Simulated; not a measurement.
# As: one candidate of a structure search, part 2 of 4

Where does this trial cell of As go when cell and atoms are let free?

DFT PBE, scalar-relativistic, plane waves, PAW. The steps go on from the part before.

### 3 Coarse relaxation

Contents of input.yaml:

```yaml
crystal:
  lattice:
    - [2.60708154, 0.0, 0.0]
    - [0.0, 4.35205637, 0.0]
    - [0.0, 0.0, 3.60585768]
  atoms:
    - { symbol: As, position: [0.0, 0.0, 0.69975108] }
    - { symbol: As, position: [0.5, 0.5, 0.30024892] }
basis:
  ecutwfc: 420
kpoints:
  mp_grid: { grid: [6, 4, 6] }
hamiltonian:
  xc: pbe
scf:
  occupations: { method: gaussian, width: 0.1 }
  lower_state_search: "off"
output:
  forces: true
  stress: true
  eigenvalues: true
relax:
  adjacent_minimum: "off"
  f_tol: 0.04
  max_steps: 70
  cell: { stress_tol: 0.4 }
```

The run is started by

```bash
$ dft run input.yaml --threads 1 --pin off --max-ram 2560MiB --backend cpu --events-out ev --progress --plain --runs-dir out
```

The log of the run:

```text
Warning: RAYON_NUM_THREADS=1 ignored (pool sized by the plan → 1); use --threads N
Engine: dft, aarch64-unknown-linux-gnu
Pseudopotentials: kind: paw
Pseudopotential: As, paw, valence charge 15, recommended cutoff 420 eV (normal), As.paw
Functional definition: PBE
  parameter kappa = 0.804
  parameter beta = 0.06672455060314922
  exchange = pbe_x(kappa = kappa, mu = beta*pi^2/3)
  correlation = pbe_c(beta = beta)
Crystal: 2 atoms, lattice volume = 40.913 Å³
Basis set: ecut = 420 eV, 811 PW (Γ), exchange–correlation on 36×60×50 points (8 copies of the dense FFT grid, shifted against one another)
Bands: 19, of which v1, the nominal top of the filled ones, is band 15 counted from 1 (14 counted from 0)
Symmetry: 8 space group operations
Space group: Pmmn (ITA 59), of the structure as read, at distance tolerance 3.4e-5 Å
k-points: 48 of 144
Non-local potential: As, projectors of the file, l = 0: 2, l = 1: 2, l = 2: 3, l = 3: 1
PAW form: soft (Blöchl's): semilocal exchange-correlation on the pseudo side does not see the compensation charge
PAW one-centre angular grid: As, 590 points (default); XC on 64 Gauss nodes
Initial density: superposition of atomic densities (neutral atoms: chi_scale 0, normalization atom), corrected by the library's trained network
Initial wavefunctions: pseudopotential atomic-orbital guess
Functional: x = pbe(κ = 0.804, μ = 0.2195149727645171), c = pbe(β = 0.06672455060314922)
SCF iter   1: F=—  HF=-9711.184574 eV  |F-HF|=—  |Δ(HF+E_count)|=         —  Δρ=1.76e-3  dr2=1.14e-3  ethr=1.77e-3  ⟨swp⟩=5.3  Hψ=4079  notcnv=0
preconditioner: auto → Kerker (q_TF=auto, 2.591 Å⁻¹)  [metal: Δε(μ)=0.119 eV  Ē_g=10.120 eV  σ=0.100 eV  W_gap=0.49  n_scr=10 (ndim 8)  ℏωp=18.4 eV  f_vac=0.000  D(μ)=1.03/eV (n_scr^D=4)]
SCF iter   2: F=—  HF=-9711.184443 eV  |F-HF|=—  |Δ(HF+E_count)|=   1.31e-4  Δρ=1.09e-3  dr2=4.55e-4  ethr=3.81e-6  ⟨swp⟩=1.7  Hψ=1442  notcnv=0
SCF iter   3: F=—  HF=-9711.184574 eV  |F-HF|=—  |Δ(HF+E_count)|=   1.32e-4  Δρ=2.73e-4  dr2=3.62e-5  ethr=1.52e-6  ⟨swp⟩=3.0  Hψ=1626  notcnv=0
SCF iter   4: F=—  HF=-9711.184554 eV  |F-HF|=—  |Δ(HF+E_count)|=   2.05e-5  Δρ=1.05e-4  dr2=3.12e-6  ethr=1.21e-7  ⟨swp⟩=2.0  Hψ=1616  notcnv=0
SCF iter   5: F=—  HF=-9711.184554 eV  |F-HF|=—  |Δ(HF+E_count)|=   5.83e-7  Δρ=2.56e-5  dr2=2.23e-7  ethr=1.04e-8  ⟨swp⟩=2.0  Hψ=1615  notcnv=0
SCF iter   6: F=-9711.184554 eV  HF=-9711.184554 eV  |F-HF|=5.07e-9  |Δ(HF+E_count)|=   9.37e-9  Δρ=6.74e-6  dr2=1.82e-8  ethr=3.33e-10  ⟨swp⟩=5.8  Hψ=4264  notcnv=0
SCF 1 converged in 6 iterations: F = -9711.184554 eV  dr2 = 1.82e-8
relax step   1: F+E_penalty+E_count = -9711.18455435 eV  Δ(F+E_penalty+E_count) = +0.000e0 eV  max|allowed force component| = 2.828e-1 eV/Å  Δτ_max = 0.0000 Å  P = +2.667 GPa  Ω = 40.913 Å³  (6 SCF iters, dr2 threshold 1.00e-7 eV, accepted)
Crystal: 2 atoms, lattice volume = 40.654 Å³
Basis set: ecut = 420 eV, 809 PW (Γ), exchange–correlation on 36×60×50 points (8 copies of the dense FFT grid, shifted against one another)
Initial density: handed on by an earlier stage of this run
Initial wavefunctions: those handed on with the density
iter 1 solved again at ethr=2.65e-5 eV; its pass at ethr=3.10e-3 eV (dr2=7.95e-3 eV) is discarded
SCF iter   1: F=—  HF=-9711.239350 eV  |F-HF|=—  |Δ(HF+E_count)|=         —  Δρ=4.95e-3  dr2=7.58e-3  ethr=2.65e-5  ⟨swp⟩=2.0  Hψ=6134  notcnv=0
preconditioner: auto → Kerker (q_TF=auto, 2.594 Å⁻¹)  [metal: Δε(μ)=0.016 eV  Ē_g=9.979 eV  σ=0.100 eV  W_gap=0.09  n_scr=10 (ndim 8)  ℏωp=18.4 eV  f_vac=0.000  D(μ)=1.24/eV (n_scr^D=8)]
SCF iter   2: F=—  HF=-9711.238951 eV  |F-HF|=—  |Δ(HF+E_count)|=   3.99e-4  Δρ=3.16e-3  dr2=3.36e-3  ethr=2.53e-5  ⟨swp⟩=1.0  Hψ=912  notcnv=0
SCF iter   3: F=—  HF=-9711.238913 eV  |F-HF|=—  |Δ(HF+E_count)|=   3.80e-5  Δρ=5.29e-4  dr2=1.57e-4  ethr=1.12e-5  ⟨swp⟩=2.7  Hψ=1450  notcnv=0
SCF iter   4: F=—  HF=-9711.238907 eV  |F-HF|=—  |Δ(HF+E_count)|=   5.60e-6  Δρ=2.70e-4  dr2=4.16e-5  ethr=5.23e-7  ⟨swp⟩=2.0  Hψ=1594  notcnv=0
SCF iter   5: F=—  HF=-9711.238901 eV  |F-HF|=—  |Δ(HF+E_count)|=   5.69e-6  Δρ=6.64e-5  dr2=2.17e-6  ethr=1.39e-7  ⟨swp⟩=3.0  Hψ=1644  notcnv=0
SCF iter   6: F=-9711.238902 eV  HF=-9711.238901 eV  |F-HF|=1.34e-8  |Δ(HF+E_count)|=   3.52e-8  Δρ=2.33e-5  dr2=1.75e-7  ethr=6.67e-10  ⟨swp⟩=4.2  Hψ=4928  notcnv=0
SCF 2 converged in 6 iterations: F = -9711.238902 eV  dr2 = 1.75e-7
relax step   2: F+E_penalty+E_count = -9711.23890151 eV  Δ(F+E_penalty+E_count) = -5.435e-2 eV  max|allowed force component| = 1.497e-2 eV/Å  Δτ_max = 0.1446 Å  P = -0.233 GPa  Ω = 40.654 Å³  energy of the carried Pulay correction = +3.940e-5 eV  (6 SCF iters, dr2 threshold 2.00e-7 eV, accepted)
Crystal: 2 atoms, lattice volume = 40.655 Å³
Basis set: ecut = 420 eV, 805 PW (Γ), exchange–correlation on 36×60×50 points (8 copies of the dense FFT grid, shifted against one another)
iter 1 solved again at ethr=2.85e-6 eV; its pass at ethr=3.10e-3 eV (dr2=8.55e-4 eV) is discarded
SCF iter   1: F=—  HF=-9711.244837 eV  |F-HF|=—  |Δ(HF+E_count)|=         —  Δρ=1.55e-3  dr2=9.19e-4  ethr=2.85e-6  ⟨swp⟩=2.2  Hψ=6279  notcnv=0
preconditioner: auto → Kerker (q_TF=auto, 2.594 Å⁻¹)  [metal: Δε(μ)=0.026 eV  Ē_g=9.998 eV  σ=0.100 eV  W_gap=0.15  n_scr=10 (ndim 8)  ℏωp=18.4 eV  f_vac=0.000  D(μ)=0.68/eV (n_scr^D=2)]
SCF iter   2: F=—  HF=-9711.244661 eV  |F-HF|=—  |Δ(HF+E_count)|=   1.76e-4  Δρ=9.67e-4  dr2=3.74e-4  ethr=2.85e-6  ⟨swp⟩=1.0  Hψ=912  notcnv=0
SCF iter   3: F=—  HF=-9711.244554 eV  |F-HF|=—  |Δ(HF+E_count)|=   1.07e-4  Δρ=9.09e-5  dr2=1.45e-6  ethr=1.25e-6  ⟨swp⟩=2.0  Hψ=1144  notcnv=0
SCF iter   4: F=—  HF=-9711.244566 eV  |F-HF|=—  |Δ(HF+E_count)|=   1.15e-5  Δρ=4.95e-5  dr2=4.42e-7  ethr=6.67e-10  ⟨swp⟩=7.8  Hψ=5452  notcnv=0
SCF iter   5: F=-9711.244566 eV  HF=-9711.244566 eV  |F-HF|=2.88e-8  |Δ(HF+E_count)|=   1.85e-7  Δρ=2.02e-5  dr2=9.84e-8  ethr=6.67e-10  ⟨swp⟩=4.1  Hψ=3266  notcnv=0
SCF 3 converged in 5 iterations: F = -9711.244566 eV  dr2 = 9.84e-8
relax step   3: F+E_penalty+E_count = -9711.24456579 eV  Δ(F+E_penalty+E_count) = -5.664e-3 eV  max|allowed force component| = 6.843e-5 eV/Å  Δτ_max = 0.0062 Å  P = -0.071 GPa  Ω = 40.655 Å³  energy of the carried Pulay correction = +3.916e-5 eV  (5 SCF iters, dr2 threshold 2.00e-7 eV, accepted)
Crystal: 2 atoms, lattice volume = 40.792 Å³
Basis set: ecut = 420 eV, 813 PW (Γ), exchange–correlation on 36×60×50 points (8 copies of the dense FFT grid, shifted against one another)
iter 1 solved again at ethr=1.79e-7 eV; its pass at ethr=3.10e-3 eV (dr2=5.38e-5 eV) is discarded
SCF iter   1: F=—  HF=-9711.245030 eV  |F-HF|=—  |Δ(HF+E_count)|=         —  Δρ=3.61e-4  dr2=4.48e-5  ethr=1.79e-7  ⟨swp⟩=3.0  Hψ=5959  notcnv=0
preconditioner: auto → Kerker (q_TF=auto, 2.592 Å⁻¹)  [metal: Δε(μ)=0.017 eV  Ē_g=9.988 eV  σ=0.100 eV  W_gap=0.09  n_scr=10 (ndim 8)  ℏωp=18.4 eV  f_vac=0.000  D(μ)=0.82/eV (n_scr^D=4)]
SCF iter   2: F=—  HF=-9711.245034 eV  |F-HF|=—  |Δ(HF+E_count)|=   3.87e-6  Δρ=2.25e-4  dr2=1.89e-5  ethr=1.49e-7  ⟨swp⟩=1.0  Hψ=912  notcnv=0
SCF iter   3: F=—  HF=-9711.245030 eV  |F-HF|=—  |Δ(HF+E_count)|=   4.09e-6  Δρ=2.90e-5  dr2=3.76e-7  ethr=6.30e-8  ⟨swp⟩=2.0  Hψ=1099  notcnv=0
SCF iter   4: F=-9711.245030 eV  HF=-9711.245030 eV  |F-HF|=5.34e-8  |Δ(HF+E_count)|=   7.10e-8  Δρ=9.24e-6  dr2=3.85e-8  ethr=6.67e-10  ⟨swp⟩=6.4  Hψ=4689  notcnv=0
SCF 4 converged in 4 iterations: F = -9711.245030 eV  dr2 = 3.85e-8
relax step   4: F+E_penalty+E_count = -9711.24502985 eV  Δ(F+E_penalty+E_count) = -4.641e-4 eV  max|allowed force component| = 1.219e-2 eV/Å  Δτ_max = 0.0018 Å  P = -0.221 GPa  Ω = 40.792 Å³  energy of the carried Pulay correction = +1.834e-5 eV  (4 SCF iters, dr2 threshold 2.00e-7 eV, accepted)
Crystal: 2 atoms, lattice volume = 40.749 Å³
iter 1 solved again at ethr=1.21e-6 eV; its pass at ethr=3.10e-3 eV (dr2=3.62e-4 eV) is discarded
SCF iter   1: F=—  HF=-9711.245997 eV  |F-HF|=—  |Δ(HF+E_count)|=         —  Δρ=1.10e-3  dr2=3.62e-4  ethr=1.21e-6  ⟨swp⟩=2.4  Hψ=5336  notcnv=0
preconditioner: auto → none  [insulator: Δε(μ)=0.109 eV  Ē_g=10.001 eV  σ=0.100 eV  W_gap=0.56  n_scr=10 (ndim 8)  ℏωp=18.4 eV  f_vac=0.000  D(μ)=0.54/eV (n_scr^D=2)  ε∞_Penn≈4.4]
SCF iter   2: F=—  HF=-9711.245967 eV  |F-HF|=—  |Δ(HF+E_count)|=   3.01e-5  Δρ=5.07e-4  dr2=7.44e-5  ethr=1.21e-6  ⟨swp⟩=1.0  Hψ=912  notcnv=0
SCF iter   3: F=—  HF=-9711.245979 eV  |F-HF|=—  |Δ(HF+E_count)|=   1.20e-5  Δρ=5.15e-5  dr2=6.22e-7  ethr=2.48e-7  ⟨swp⟩=2.2  Hψ=1196  notcnv=0
iter 4 did not close the SCF: its close was put off for the readings that it lacked (scf_convergence_deferred on its scf_iter line)
SCF iter   4: F=-9711.245979 eV  HF=-9711.245979 eV  |F-HF|=2.35e-8  |Δ(HF+E_count)|=   2.45e-7  Δρ=2.51e-5  dr2=1.10e-7  ethr=2.07e-9  ⟨swp⟩=2.0  Hψ=1633  notcnv=0
iter 5 did not close the SCF: its close was put off for the readings that it lacked (scf_convergence_deferred on its scf_iter line)
SCF iter   5: F=-9711.245979 eV  HF=-9711.245979 eV  |F-HF|=9.24e-10  |Δ(HF+E_count)|=   1.41e-9  Δρ=4.78e-6  dr2=5.33e-9  ethr=3.67e-10  ⟨swp⟩=3.0  Hψ=1651  notcnv=0
SCF iter   6: F=-9711.245979 eV  HF=-9711.245979 eV  |F-HF|=4.37e-11  |Δ(HF+E_count)|=   1.36e-9  Δρ=1.09e-6  dr2=3.73e-10  ethr=1.78e-11  ⟨swp⟩=2.3  Hψ=2848  notcnv=0
SCF 5 converged in 6 iterations: F = -9711.245979 eV  dr2 = 3.73e-10
relax step   5: F+E_penalty+E_count = -9711.24597924 eV  Δ(F+E_penalty+E_count) = -9.494e-4 eV  max|allowed force component| = 9.961e-3 eV/Å  Δτ_max = 0.0298 Å  P = +0.082 GPa  Ω = 40.749 Å³  energy of the carried Pulay correction = +2.488e-5 eV  (6 SCF iters, dr2 threshold 2.00e-7 eV, accepted)
Crystal: 2 atoms, lattice volume = 40.810 Å³
iter 1 solved again at ethr=3.36e-5 eV; its pass at ethr=3.10e-3 eV (dr2=1.01e-2 eV) is discarded
SCF iter   1: F=—  HF=-9711.206984 eV  |F-HF|=—  |Δ(HF+E_count)|=         —  Δρ=5.83e-3  dr2=9.93e-3  ethr=3.36e-5  ⟨swp⟩=2.2  Hψ=5571  notcnv=0
preconditioner: auto → none  [insulator: Δε(μ)=0.102 eV  Ē_g=10.118 eV  σ=0.100 eV  W_gap=0.53  n_scr=10 (ndim 8)  ℏωp=18.4 eV  f_vac=0.000  D(μ)=0.70/eV (n_scr^D=2)  ε∞_Penn≈4.3]
SCF iter   2: F=—  HF=-9711.206214 eV  |F-HF|=—  |Δ(HF+E_count)|=   7.69e-4  Δρ=2.65e-3  dr2=1.93e-3  ethr=3.31e-5  ⟨swp⟩=1.1  Hψ=1003  notcnv=0
SCF iter   3: F=—  HF=-9711.206380 eV  |F-HF|=—  |Δ(HF+E_count)|=   1.66e-4  Δρ=3.33e-4  dr2=2.92e-5  ethr=6.45e-6  ⟨swp⟩=2.2  Hψ=1224  notcnv=0
SCF iter   4: F=—  HF=-9711.206392 eV  |F-HF|=—  |Δ(HF+E_count)|=   1.25e-5  Δρ=1.22e-4  dr2=2.70e-6  ethr=9.73e-8  ⟨swp⟩=2.0  Hψ=1633  notcnv=0
SCF iter   5: F=—  HF=-9711.206392 eV  |F-HF|=—  |Δ(HF+E_count)|=   5.30e-8  Δρ=1.80e-5  dr2=9.83e-8  ethr=8.99e-9  ⟨swp⟩=2.0  Hψ=1629  notcnv=0
SCF iter   6: F=—  HF=-9711.206392 eV  |F-HF|=—  |Δ(HF+E_count)|=   1.88e-8  Δρ=4.53e-6  dr2=9.21e-9  ethr=3.28e-10  ⟨swp⟩=2.0  Hψ=1631  notcnv=0
SCF iter   7: F=-9711.206392 eV  HF=-9711.206392 eV  |F-HF|=1.31e-10  |Δ(HF+E_count)|=   3.09e-9  Δρ=1.06e-6  dr2=2.04e-10  ethr=4.27e-12  ⟨swp⟩=5.1  Hψ=4093  notcnv=0
SCF 6 converged in 7 iterations: F = -9711.206392 eV  dr2 = 2.04e-10
relax step   6: F+E_penalty+E_count = -9711.20639228 eV  Δ(F+E_penalty+E_count) = +3.959e-2 eV  max|allowed force component| = 2.623e-1 eV/Å  Δτ_max = 0.1958 Å  P = +2.739 GPa  Ω = 40.810 Å³  energy of the carried Pulay correction = +1.561e-5 eV  (7 SCF iters, rejected (line search))
Crystal: 2 atoms, lattice volume = 40.787 Å³
iter 1 solved again at ethr=3.32e-5 eV; its pass at ethr=3.10e-3 eV (dr2=9.96e-3 eV) is discarded
SCF iter   1: F=—  HF=-9711.247300 eV  |F-HF|=—  |Δ(HF+E_count)|=         —  Δρ=5.87e-3  dr2=1.00e-2  ethr=3.32e-5  ⟨swp⟩=2.1  Hψ=5586  notcnv=0
preconditioner: auto → none  [insulator: Δε(μ)=0.106 eV  Ē_g=9.996 eV  σ=0.100 eV  W_gap=0.54  n_scr=10 (ndim 8)  ℏωp=18.4 eV  f_vac=0.000  D(μ)=0.45/eV (n_scr^D=2)  ε∞_Penn≈4.4]
SCF iter   2: F=—  HF=-9711.245961 eV  |F-HF|=—  |Δ(HF+E_count)|=   1.34e-3  Δρ=2.48e-3  dr2=1.69e-3  ethr=3.32e-5  ⟨swp⟩=2.1  Hψ=1403  notcnv=0
SCF iter   3: F=—  HF=-9711.246052 eV  |F-HF|=—  |Δ(HF+E_count)|=   9.08e-5  Δρ=4.34e-4  dr2=5.49e-5  ethr=5.64e-6  ⟨swp⟩=2.6  Hψ=1539  notcnv=0
SCF iter   4: F=—  HF=-9711.246058 eV  |F-HF|=—  |Δ(HF+E_count)|=   6.73e-6  Δρ=1.25e-4  dr2=2.38e-6  ethr=1.83e-7  ⟨swp⟩=2.0  Hψ=1629  notcnv=0
SCF iter   5: F=—  HF=-9711.246058 eV  |F-HF|=—  |Δ(HF+E_count)|=   4.24e-8  Δρ=1.86e-5  dr2=1.17e-7  ethr=7.94e-9  ⟨swp⟩=2.4  Hψ=1581  notcnv=0
SCF iter   6: F=—  HF=-9711.246058 eV  |F-HF|=—  |Δ(HF+E_count)|=   5.61e-8  Δρ=2.70e-6  dr2=1.43e-9  ethr=3.89e-10  ⟨swp⟩=2.0  Hψ=1631  notcnv=0
SCF iter   7: F=-9711.246058 eV  HF=-9711.246058 eV  |F-HF|=1.46e-11  |Δ(HF+E_count)|=  2.44e-10  Δρ=6.40e-7  dr2=5.03e-11  ethr=4.27e-12  ⟨swp⟩=4.3  Hψ=3348  notcnv=0
SCF 7 converged in 7 iterations: F = -9711.246058 eV  dr2 = 5.03e-11
relax step   7: F+E_penalty+E_count = -9711.24605837 eV  Δ(F+E_penalty+E_count) = -7.913e-5 eV  max|allowed force component| = 3.718e-3 eV/Å  Δτ_max = 0.0087 Å  P = +0.058 GPa  Ω = 40.787 Å³  energy of the carried Pulay correction = +1.914e-5 eV  (7 SCF iters, accepted)
Basis set: ecut = 420 eV, 813 PW (Γ), exchange–correlation on 36×64×48 points (8 copies of the dense FFT grid, shifted against one another)
Initial wavefunctions: pseudopotential atomic-orbital guess (no wavefunctions were taken with the density)
iter 1 solved again at ethr=1.43e-8 eV; its pass at ethr=3.10e-3 eV (dr2=4.30e-6 eV) is discarded
SCF iter   1: F=—  HF=-9711.246110 eV  |F-HF|=—  |Δ(HF+E_count)|=         —  Δρ=5.55e-5  dr2=7.95e-8  ethr=1.43e-8  ⟨swp⟩=2.9  Hψ=6258  notcnv=0
preconditioner: auto → none  [insulator: Δε(μ)=0.104 eV  Ē_g=9.995 eV  σ=0.100 eV  W_gap=0.53  n_scr=10 (ndim 8)  ℏωp=18.4 eV  f_vac=0.000  D(μ)=0.47/eV (n_scr^D=2)  ε∞_Penn≈4.4]
SCF iter   2: F=—  HF=-9711.246124 eV  |F-HF|=—  |Δ(HF+E_count)|=   1.40e-5  Δρ=2.75e-5  dr2=1.82e-8  ethr=2.65e-10  ⟨swp⟩=2.0  Hψ=1157  notcnv=0
iter 3 did not close the SCF: its close was put off for the readings that it lacked (scf_convergence_deferred on its scf_iter line)
SCF iter   3: F=-9711.246125 eV  HF=-9711.246125 eV  |F-HF|=2.43e-9  |Δ(HF+E_count)|=   1.16e-6  Δρ=1.39e-6  dr2=9.80e-11  ethr=6.05e-11  ⟨swp⟩=2.7  Hψ=1576  notcnv=0
iter 4 did not close the SCF: its close was put off for the readings that it lacked (scf_convergence_deferred on its scf_iter line)
SCF iter   4: F=-9711.246125 eV  HF=-9711.246125 eV  |F-HF|=8.00e-11  |Δ(HF+E_count)|=   2.47e-9  Δρ=3.47e-7  dr2=9.10e-12  ethr=1.00e-12  ⟨swp⟩=2.0  Hψ=1632  notcnv=0
iter 5 did not close the SCF: its close was put off for the readings that it lacked (scf_convergence_deferred on its scf_iter line)
SCF iter   5: F=-9711.246125 eV  HF=-9711.246125 eV  |F-HF|=7.28e-12  |Δ(HF+E_count)|=  8.73e-11  Δρ=8.84e-8  dr2=6.27e-13  ethr=1.00e-12  ⟨swp⟩=1.0  Hψ=912  notcnv=0
iter 6 did not close the SCF: its close was put off for the readings that it lacked (scf_convergence_deferred on its scf_iter line)
SCF iter   6: F=-9711.246125 eV  HF=-9711.246125 eV  |F-HF|=1.82e-12  |Δ(HF+E_count)|=  7.28e-12  Δρ=1.12e-8  dr2=1.13e-14  ethr=1.00e-12  ⟨swp⟩=1.0  Hψ=912  notcnv=0
SCF iter   7: F=-9711.246125 eV  HF=-9711.246125 eV  |F-HF|=3.64e-12  |Δ(HF+E_count)|=  3.64e-12  Δρ=1.41e-9  dr2=4.88e-16  ethr=1.00e-12  ⟨swp⟩=1.0  Hψ=2018  notcnv=0
SCF 8 converged in 7 iterations: F = -9711.246125 eV  dr2 = 4.88e-16
relax step   8: F+E_penalty+E_count = -9711.24612519 eV  Δ(F+E_penalty+E_count) = -6.681e-5 eV  max|allowed force component| = 3.733e-3 eV/Å  Δτ_max = 0.0000 Å  P = +0.061 GPa  Ω = 40.787 Å³  stress off target by 1.53e-1 GPa  SCF on the basis re-selected at this cell (its energy is not comparable with the rows above)  (7 SCF iters)
basis re-selected at this cell: Δ(F+E_penalty+E_count) = -6.681e-5 eV, ΔP = +0.003 GPa vs the last step (what re-selecting the basis moved, of the pressure what is left beyond the Pulay correction that the steps carried, after the strain that the cell walked since its last selection, with what the two solves' SCF thresholds leave and, on support functions, any second-order correction that the steps lacked; it is no measure of the basis error at this ecutwfc). The dense FFT grid was sized anew with the basis: this SCF ran on 18×32×24 points, the steps before it on 18×30×25, so part of this shift can come from that change (see relax.cell in the input reference). This SCF's stress stands 1.53e-1 GPa from its target on what of the cell is left free (relax.cell.stress_tol is 4.00e-1 GPa) and its largest allowed force component is 3.73e-3 eV/Å (relax.f_tol is 4.00e-2 eV/Å): within both
SCF converged after 7 iterations
Free energy (F): -9711.246125 eV
Harris-Foulkes:  -9711.246125 eV  (|F-HF|=3.64e-12)
Internal energy: -9711.243772 eV  (E = F + TS)
E sigma→0 (E₀):  -9711.244949 eV
Entropy (-TS):   -0.002353 eV (-1.177 meV/atom)
Fermi energy:    11.236104 eV
--- Per-component energies (eV) ---
  E_band       = -443.927198
  E_kinetic    = 203.117215
  E_local      = -3086.304118  (includes V_loc(G=0)·N_el)
  E_nonlocal   = -1342.252690
  E_hartree    = 1735.635395
  E_xc         = -158.064676
  E_vxc        = -157.834655  (∫ρ·V_xc dr)
  E_paw        = -3667.836391  (= ΣΔE_a)
  E_vpaw       = 468.076244  (= ΣTr[D̂ρ^β])
  E_aug_tail   = 0.000016  (compensation charges beyond the density's cutoff)
  E_ewald      = -3395.538523
  E_smearing   = -0.002353  (= −TS)
  E_closure    = -0.000000  (closes the sum)
  Σ components = -9711.246125   (vs F -9711.246125, Δ=0.00e0)
--- Forces (eV/Å), atoms counted from 1 ---
  atom   1  As     0.00000000     0.00000000     0.00373339
  atom   2  As     0.00000000     0.00000000    -0.00373339
  max |Σ_I F_I| component: 0.00e0 eV/Å
--- Stress (GPa, compression-positive) ---
        0.152687       0.000000       0.000000
        0.000000      -0.071247       0.000000
        0.000000       0.000000       0.101358
  P = ⅓ Tr σ = 0.0609 GPa (0.609 kbar)
--- Band table (eV; the first three rows and the last of 48) ---
  k-point 0: bands = ["-24.8971", "-24.8907", "-24.8423", "-24.8319", "-24.8292", "-24.8180", "-24.8109", "-24.8072", "-24.7947", "-24.7864", "-3.3804", "1.2857", "5.6992", "9.6618", "13.7464", "15.3407", "15.4578", "16.3463", "19.7591"]
  k-point 1: bands = ["-24.8965", "-24.8909", "-24.8407", "-24.8290", "-24.8282", "-24.8170", "-24.8118", "-24.8101", "-24.7945", "-24.7873", "-3.0821", "1.1580", "6.0431", "8.3281", "12.4748", "13.7363", "16.5976", "17.4331", "19.6567"]
  k-point 2: bands = ["-24.8953", "-24.8914", "-24.8358", "-24.8256", "-24.8227", "-24.8174", "-24.8156", "-24.8143", "-24.7939", "-24.7895", "-2.2310", "0.4883", "7.0478", "7.3245", "9.9859", "11.1929", "17.2862", "19.2293", "21.7338"]
  k-point 47: bands = ["-24.8575", "-24.8575", "-24.8302", "-24.8302", "-24.8246", "-24.8246", "-24.8227", "-24.8227", "-24.7652", "-24.7652", "3.2937", "3.2937", "6.6299", "6.6299", "9.4726", "9.4726", "10.5571", "10.5571", "20.8542"]
--- Relaxed structure (7 steps of the walk, 6 accepted, 1 SCFs on fresh bases) ---
  F+E_penalty+E_count = -9711.24612519 eV   max|allowed force component| = 3.733e-3 eV/Å   (the final SCF, on the basis selected at the relaxed cell)
  cell:  # Å, volume = 40.7868 Å³
    - [2.645896644533863, 0.0, 0.0]
    - [0.0, 4.540237733993562, 0.0]
    - [0.0, 0.0, 3.3952183275577426]
  atoms:
    - { symbol: As, position: [0.0, 0.0, 0.7269868144269355] }
    - { symbol: As, position: [0.5, 0.5, 0.27301318557306453] }
```

It took 34 s on 1 thread of Arm Neoverse N1, shared host; peak memory 0.32 GiB.

Step by step:

```csv
step,energy from step 1 (eV/cell),largest force component (eV/Å),pressure (GPa),volume (Å³)
1,0.0000,0.2828,2.67,40.91
2,-0.0543,0.0150,-0.23,40.65
3,-0.0600,0.0001,-0.07,40.66
4,-0.0605,0.0122,-0.22,40.79
5,-0.0614,0.0100,0.08,40.75
6,-0.0218,0.2623,2.74,40.81
7,-0.0615,0.0037,0.06,40.79
8,-0.0616,0.0037,0.06,40.79
```

Step 1 is the start. Step 8 repeats the geometry before it on a plane-wave basis chosen anew for that cell, so its energy need not be comparable with the rows above. Step 6 was tried and not accepted.

|  | before | after | change |
| --- | --- | --- | --- |
| a (Å) | 2.607 | 2.646 | +1.5 % |
| b (Å) | 4.352 | 4.540 | +4.3 % |
| c (Å) | 3.606 | 3.395 | -5.8 % |
| volume (Å³/atom) | 20.46 | 20.39 | -0.3 % |
| shortest distance (Å) | 2.607 | 2.646 | +1.5 % |
| space group (0.01 Å) | Pmmn | Pmmn | same |

The run keeps the 8 symmetry operations of the start, so it could not have lowered the symmetry.

[end of part 2 of 4]
